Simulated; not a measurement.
What does this script print? It uses the program's Python interface.

`bde.py`
```python
'''X-H bond energies of CH4BBrOSi without relaxation.'''

import dft as az
from ase import Atoms

BASIS = 'def2-SVP'
FUNCTIONAL = 'hf'


def single_point(molecule, charge=0, unpaired=0):
    calc = (
        molecule.calculation()
        .basis(gaussian=BASIS)  # atom-centred Gaussian functions
        .functional(FUNCTIONAL)
    )
    if charge:
        calc = calc.charge(charge)
    if unpaired:
        calc = calc.spin('collinear', total=unpaired)
    report = calc.run(threads=1).report
    if report['published_state_doubts']:
        print('  doubts:', report['published_state_doubts'])
    return report['free_energy_ev']

def without(molecule, index):
    rest = az.Crystal.molecule()
    for i, site in enumerate(molecule.cartesian_sites):
        if i != index:
            rest = rest.atom(site.symbol, site.position_ang)
    return rest

atoms = Atoms(['B', 'Si', 'Br', 'C', 'O', 'H', 'H', 'H', 'H'], positions=[
    (0.1527, 1.3001, 0.9036),
    (-0.2195, -0.4975, 0.3653),
    (1.2426, -1.8359, 1.3817),
    (0.0441, -0.6448, -1.4634),
    (-0.7577, -0.0315, -2.2233),
    (0.9808, 1.6174, 1.639),
    (-0.5464, 2.2108, 0.4599),
    (-1.5397, -0.8692, 0.7496),
    (0.7317, -1.2958, -1.8295),
])
ch4bbrosi = az.Crystal.molecule_from_ase(atoms)

whole = single_point(ch4bbrosi, 0)
hydrogen = single_point(az.Crystal.molecule().atom('H', (0, 0, 0)), 0, 1)
print(f'E(molecule) = {whole:.5f} eV, E(H) = {hydrogen:.5f} eV')
for index in [6, 7, 8]:
    radical = single_point(without(ch4bbrosi, index), 0, 1)
    print(f'H{index}: homolysis {96.485332 * (radical + hydrogen - whole):.1f} kJ/mol')
```

Running `python bde.py` prints:
```text
E(molecule) = -81648.93877 eV, E(H) = -13.58606 eV
H6: homolysis 346.9 kJ/mol
H7: homolysis 274.1 kJ/mol
H8: homolysis 294.5 kJ/mol
```

What to keep in mind:
- Total energies depend on the basis set; only differences at equal settings carry meaning.
- The geometry is a force-field or estimated start, not a minimum of this method, and the basis set is short of its limit. All parts are taken at fixed geometry, without zero-point energy.
- The expectation value of S² is noticeably off S(S+1) in at least one run, so that state is spin-contaminated.
- Hartree-Fock leaves correlation out, so bond, atomisation and ionisation energies come out well too low.
- The spin-orbit lowering of heavy atoms is left out.
- The whole script took 52 s on 1 thread of Arm Neoverse V1 (shared host), peak memory 0.47 GiB.
